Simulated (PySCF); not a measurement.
# C5H7N2O+: NMR shifts at several levels of theory, part 2 of 2

PySCF 2.14.0. Atoms count from 0. The steps go on from the part before.

## (5) Nuclear shieldings: wB97X-D/pcSseg-2

What the job is given:

```
{"job": {"kind": "nmr", "xc": "wB97X-D", "basis": "pcSseg-2", "pop": false}, "charge": 1, "multiplicity": 1}
C     -2.807653    -0.295741    -0.179998
N     -1.355345    -0.139606    -0.060516
C     -0.555893    -1.214954     0.123473
C      0.802135    -1.096005     0.194289
N      1.407345     0.144189     0.075546
O      2.615418     0.268131     0.136701
C      0.577362     1.237133    -0.112614
C     -0.776746     1.077265    -0.177945
H     -3.130273    -1.152734     0.422676
H     -3.080745    -0.458886    -1.232691
H     -3.301192     0.608718     0.194298
H     -1.034005    -2.191915     0.216017
H      1.483275    -1.933668     0.345613
H      1.085172     2.198060    -0.197926
H     -1.432035     1.937534    -0.327014
```

With the program's defaults for keys left out, this is: GIAO wB97X-D/pcSseg-2 NMR shielding, non-relativistic, gas phase.

What it wrote:

```text
coarse grid: 12984 points
cycle   1  E = -378.9181609156  dE =  2.291e+00  |g| = 1.029e+00  |ddm| = 2.788e+00
cycle   2  E = -378.3438230075  dE =  5.743e-01  |g| = 2.006e+00  |ddm| = 3.747e+00
cycle   3  E = -379.1465826888  dE = -8.028e-01  |g| = 1.553e-01  |ddm| = 2.639e+00
cycle   4  E = -379.1496635101  dE = -3.081e-03  |g| = 1.178e-01  |ddm| = 1.817e-01
cycle   5  E = -379.1524330046  dE = -2.769e-03  |g| = 1.845e-02  |ddm| = 8.755e-02
cycle   6  E = -379.1525061493  dE = -7.314e-05  |g| = 1.212e-02  |ddm| = 2.844e-02
cycle   7  E = -379.1525420699  dE = -3.592e-05  |g| = 5.080e-03  |ddm| = 1.410e-02
cycle   8  E = -379.1525502107  dE = -8.141e-06  |g| = 1.496e-03  |ddm| = 1.240e-02
final grid: 126840 points
cycle   9  E = -379.1588159251  dE = -2.542e-04  |g| = 8.370e-03  |ddm| = 7.441e-02
cycle  10  E = -379.1588089938  dE =  6.931e-06  |g| = 1.101e-02  |ddm| = 1.136e-02
cycle  11  E = -379.1588308358  dE = -2.184e-05  |g| = 1.834e-03  |ddm| = 8.699e-03
cycle  12  E = -379.1588313637  dE = -5.280e-07  |g| = 8.931e-04  |ddm| = 1.990e-03
cycle  13  E = -379.1588315112  dE = -1.475e-07  |g| = 2.155e-04  |ddm| = 1.188e-03
cycle  14  E = -379.1588315228  dE = -1.150e-08  |g| = 6.179e-05  |ddm| = 2.690e-04
cycle  15  E = -379.1588315242  dE = -1.467e-09  |g| = 3.478e-05  |ddm| = 1.972e-04
cycle  16  E = -379.1588315246  dE = -3.773e-10  |g| = 1.083e-05  |ddm| = 5.665e-05
converged SCF energy = -379.1588315246

GIAO shielding tensors (ppm)
atom      isotropic    diamagn.    paramagn.     s11        s22        s33       span
  0 C      135.622     238.989    -103.367    101.947    119.809    185.110     83.162
  1 N       65.766     323.845    -258.079    -63.010     34.586    225.723    288.733
  2 C       31.817     258.507    -226.690    -68.275     29.305    134.421    202.696
  3 C       31.704     257.905    -226.201    -51.596     24.357    122.350    173.946
  4 N     -124.287     309.515    -433.802   -265.447   -244.350    136.935    402.382
  5 O     -382.560     385.914    -768.474  -1084.997   -296.264    233.582   1318.578
  6 C       31.746     257.899    -226.153    -51.493     24.330    122.402    173.895
  7 C       31.823     258.530    -226.707    -68.287     29.252    134.505    202.792
  8 H       27.345      26.565       0.780     23.127     26.439     32.469      9.343
  9 H       27.101      26.064       1.037     24.247     24.279     32.777      8.531
 10 H       27.344      26.564       0.780     23.128     26.432     32.471      9.342
 11 H       23.186      30.635      -7.449     19.823     21.946     27.787      7.964
 12 H       22.783      30.280      -7.497     20.526     22.411     25.411      4.885
 13 H       22.784      30.279      -7.495     20.526     22.417     25.410      4.885
 14 H       23.184      30.633      -7.450     19.823     21.944     27.785      7.961
```

Wall time 67 s (8 threads of Intel Xeon Platinum 8488C (Sapphire Rapids), shared host).

This run: δ C3 152.7, C2 152.6, C0 48.8, N4 384.4, H12 8.57, H11 8.17 ppm (means over like atoms).

## (6) NMR shieldings: KT2/pcSseg-2

The job, as its differences from that of step 5:

```diff
@@ -1,2 +1,2 @@
-{"job": {"kind": "nmr", "xc": "wB97X-D", "basis": "pcSseg-2", "pop": false}, "charge": 1, "multiplicity": 1}
+{"job": {"kind": "nmr", "xc": "KT2", "basis": "pcSseg-2", "pop": false}, "charge": 1, "multiplicity": 1}
 C     -2.807653    -0.295741    -0.179998
```

Level: GIAO KT2/pcSseg-2 NMR shielding, non-relativistic, gas phase.

What it wrote:

```text
coarse grid: 12984 points
cycle   1  E = -385.4068413664  dE =  1.710e+00  |g| = 9.890e-01  |ddm| = 3.480e+00
cycle   2  E = -381.1336174132  dE =  4.273e+00  |g| = 3.245e+00  |ddm| = 2.826e+00
cycle   3  E = -385.3058151083  dE = -4.172e+00  |g| = 1.033e+00  |ddm| = 2.819e+00
cycle   4  E = -385.5914727965  dE = -2.857e-01  |g| = 2.629e-01  |ddm| = 7.101e-01
cycle   5  E = -385.5776690805  dE =  1.380e-02  |g| = 3.346e-01  |ddm| = 2.810e-01
cycle   6  E = -385.6028873308  dE = -2.522e-02  |g| = 1.236e-01  |ddm| = 2.118e-01
cycle   7  E = -385.6058001141  dE = -2.913e-03  |g| = 3.705e-02  |ddm| = 1.130e-01
cycle   8  E = -385.6060835091  dE = -2.834e-04  |g| = 1.977e-02  |ddm| = 2.694e-02
cycle   9  E = -385.6061555372  dE = -7.203e-05  |g| = 8.620e-03  |ddm| = 1.362e-02
cycle  10  E = -385.6061759186  dE = -2.038e-05  |g| = 1.065e-03  |ddm| = 7.957e-03
cycle  11  E = -385.6061761559  dE = -2.373e-07  |g| = 4.259e-04  |ddm| = 1.902e-03
final grid: 126840 points
cycle  12  E = -385.6308048557  dE = -6.142e-04  |g| = 9.465e-03  |ddm| = 3.707e-01
cycle  13  E = -385.6307302450  dE =  7.461e-05  |g| = 1.890e-02  |ddm| = 2.327e-02
cycle  14  E = -385.6307864064  dE = -5.616e-05  |g| = 1.267e-02  |ddm| = 2.549e-02
cycle  15  E = -385.6308236401  dE = -3.723e-05  |g| = 1.687e-03  |ddm| = 1.273e-02
cycle  16  E = -385.6308240029  dE = -3.628e-07  |g| = 1.202e-03  |ddm| = 1.716e-03
cycle  17  E = -385.6308243426  dE = -3.397e-07  |g| = 2.793e-04  |ddm| = 8.371e-04
cycle  18  E = -385.6308243568  dE = -1.414e-08  |g| = 9.665e-05  |ddm| = 2.487e-04
cycle  19  E = -385.6308243593  dE = -2.490e-09  |g| = 1.317e-05  |ddm| = 7.470e-05
cycle  20  E = -385.6308243593  dE = -2.956e-11  |g| = 5.633e-06  |ddm| = 9.828e-06
converged SCF energy = -385.6308243593

GIAO shielding tensors (ppm)
atom      isotropic    diamagn.    paramagn.     s11        s22        s33       span
  0 C      132.939     237.364    -104.425     98.932    115.902    183.983     85.051
  1 N       70.397     321.763    -251.366    -45.360     38.984    217.566    262.926
  2 C       43.470     260.060    -216.591    -44.065     44.895    129.579    173.644
  3 C       41.291     258.812    -217.522    -31.786     36.946    118.713    150.498
  4 N      -82.870     311.039    -393.909   -191.873   -185.386    128.650    320.523
  5 O     -328.735     384.298    -713.033   -952.876   -242.657    209.329   1162.205
  6 C       41.312     258.817    -217.504    -31.722     36.904    118.754    150.476
  7 C       43.484     260.076    -216.592    -44.058     44.847    129.663    173.722
  8 H       27.214      26.441       0.773     23.273     26.236     32.134      8.860
  9 H       26.901      25.851       1.050     24.079     24.171     32.454      8.375
 10 H       27.212      26.437       0.775     23.273     26.227     32.136      8.863
 11 H       23.379      29.772      -6.393     20.122     22.434     27.583      7.461
 12 H       22.980      29.273      -6.293     21.102     22.771     25.067      3.965
 13 H       22.982      29.276      -6.294     21.103     22.776     25.067      3.964
 14 H       23.377      29.769      -6.393     20.120     22.431     27.579      7.459
```

Wall time 38 s (8 threads of Intel Xeon Platinum 8488C (Sapphire Rapids), shared host).

Key values: δ C3 141.0, C2 138.8, C0 49.3, N4 343.0, H12 8.20, H11 7.80 ppm (means over like atoms).

## (7) NMR shieldings: HF/pcSseg-2

The job, as its differences from that of step 6:

```diff
@@ -1,2 +1,2 @@
-{"job": {"kind": "nmr", "xc": "KT2", "basis": "pcSseg-2", "pop": false}, "charge": 1, "multiplicity": 1}
+{"job": {"kind": "nmr", "xc": "HF", "basis": "pcSseg-2", "pop": false}, "charge": 1, "multiplicity": 1}
 C     -2.807653    -0.295741    -0.179998
```

Level: GIAO HF/pcSseg-2 NMR shielding, non-relativistic, gas phase.

What it wrote:

```text
final grid: 126840 points
cycle   1  E = -376.6649639736  dE =  2.950e+00  |g| = 1.090e+00  |ddm| = 2.928e+00
cycle   2  E = -376.7706036263  dE = -1.056e-01  |g| = 1.024e+00  |ddm| = 2.348e+00
cycle   3  E = -376.9686534054  dE = -1.980e-01  |g| = 1.512e-01  |ddm| = 1.158e+00
cycle   4  E = -376.9747027836  dE = -6.049e-03  |g| = 6.186e-02  |ddm| = 2.381e-01
cycle   5  E = -376.9758820395  dE = -1.179e-03  |g| = 1.821e-02  |ddm| = 8.570e-02
cycle   6  E = -376.9761470247  dE = -2.650e-04  |g| = 1.334e-02  |ddm| = 4.702e-02
cycle   7  E = -376.9763026794  dE = -1.557e-04  |g| = 6.494e-03  |ddm| = 4.391e-02
cycle   8  E = -376.9763458730  dE = -4.319e-05  |g| = 3.202e-03  |ddm| = 2.359e-02
cycle   9  E = -376.9763551161  dE = -9.243e-06  |g| = 1.264e-03  |ddm| = 9.778e-03
cycle  10  E = -376.9763562651  dE = -1.149e-06  |g| = 4.899e-04  |ddm| = 2.377e-03
cycle  11  E = -376.9763564527  dE = -1.876e-07  |g| = 1.203e-04  |ddm| = 1.434e-03
cycle  12  E = -376.9763564624  dE = -9.688e-09  |g| = 5.085e-05  |ddm| = 2.592e-04
cycle  13  E = -376.9763564642  dE = -1.777e-09  |g| = 1.925e-05  |ddm| = 2.394e-04
cycle  14  E = -376.9763564644  dE = -2.530e-10  |g| = 6.621e-06  |ddm| = 6.899e-05
converged SCF energy = -376.9763564644

GIAO shielding tensors (ppm)
atom      isotropic    diamagn.    paramagn.     s11        s22        s33       span
  0 C      146.836     234.549     -87.713    116.396    134.158    189.955     73.558
  1 N       81.867     326.013    -244.146    -54.352     55.249    244.702    299.054
  2 C       36.262     256.378    -220.116    -70.725     32.077    147.434    218.159
  3 C       44.623     256.030    -211.407    -43.241     40.520    136.590    179.831
  4 N     -180.184     308.038    -488.223   -374.417   -335.695    169.559    543.976
  5 O     -394.576     386.343    -780.919  -1045.950   -392.770    254.992   1300.941
  6 C       44.647     256.033    -211.385    -43.157     40.472    136.627    179.784
  7 C       36.280     256.391    -220.111    -70.706     32.038    147.508    218.214
  8 H       27.578      26.469       1.109     22.976     26.560     33.198     10.222
  9 H       27.386      26.081       1.304     24.195     24.442     33.521      9.326
 10 H       27.576      26.466       1.110     22.978     26.551     33.200     10.222
 11 H       23.187      30.501      -7.314     19.320     22.307     27.933      8.613
 12 H       22.690      30.466      -7.776     19.678     22.757     25.636      5.958
 13 H       22.693      30.468      -7.775     19.679     22.764     25.636      5.957
 14 H       23.184      30.499      -7.315     19.319     22.304     27.930      8.611
```

Run time: 34 s. Hardware: 8 threads of Intel Xeon Platinum 8488C (Sapphire Rapids), shared host.

Key values: δ C2 155.2, C3 146.8, C0 44.6, N4 440.9, H12 8.99, H11 8.50 ppm (means over like atoms).

## (8) Comparing the runs: NMR shifts

Shifts (ppm) of some atoms, chosen among heavy atoms and hydrogens apart, means over like atoms, with basis size and wall time:

```
             run     C3     C2   H12   H11     N4     N1     O5  functions  time
   PBE0/pcSseg-2  151.4  150.0  8.53  8.11  374.9  195.7  711.6        386  56 s
    PBE/pcSseg-2  150.0  146.6  8.26  7.92  356.5  199.1  703.6        386  38 s
wB97X-D/pcSseg-2  152.7  152.6  8.57  8.17  384.4  194.3  709.4        386  67 s
    KT2/pcSseg-2  141.0  138.8  8.20  7.80  343.0  189.7  653.1        386  38 s
     HF/pcSseg-2  146.8  155.2  8.99  8.50  440.9  178.9  720.9        386  34 s
```

## (9) Results

This closing draws on all 2 parts.

| quantity | value |
| --- | --- |
| point group | Cs |
| rotational constants (main isotopes) | 5.82, 1.57, 1.25 GHz |
| 13C shifts against TMS (PBE0/pcSseg-2, means over atoms taken as alike) | 151.4, 150.0, 49.0 ppm |
| 1H shifts against TMS (PBE0/pcSseg-2, means over atoms taken as alike) | 8.53, 8.11, 4.10 ppm |
| 15N shifts against NH3 (PBE0/pcSseg-2) | 374.9, 195.7 ppm |
| 17O shifts against H2O (PBE0/pcSseg-2) | 711.6 ppm |
| range of the shift of N4 | 343.0 to 440.9 ppm |

In words: Single values in the summary come from the first sound run of each kind (PBE0/pcSseg-2), which need not be the best level. The optimisation took 7 steps and gained 0.037 eV; among the close pairs (by a distance rule), C0–N1 changed most, from 1.442 to 1.466 Å. At PBE0/pcSseg-2: The largest span, 1328 ppm, is at O5, where the paramagnetic term is -770 ppm. NICS(1)zz of -15 ppm above the planar ring from N1 marks a diatropic (aromatic) ring current. In ppm, N4 moves most: its shift spreads over 97.9 ppm, from 343.0 (KT2/pcSseg-2) to 440.9 (HF/pcSseg-2).
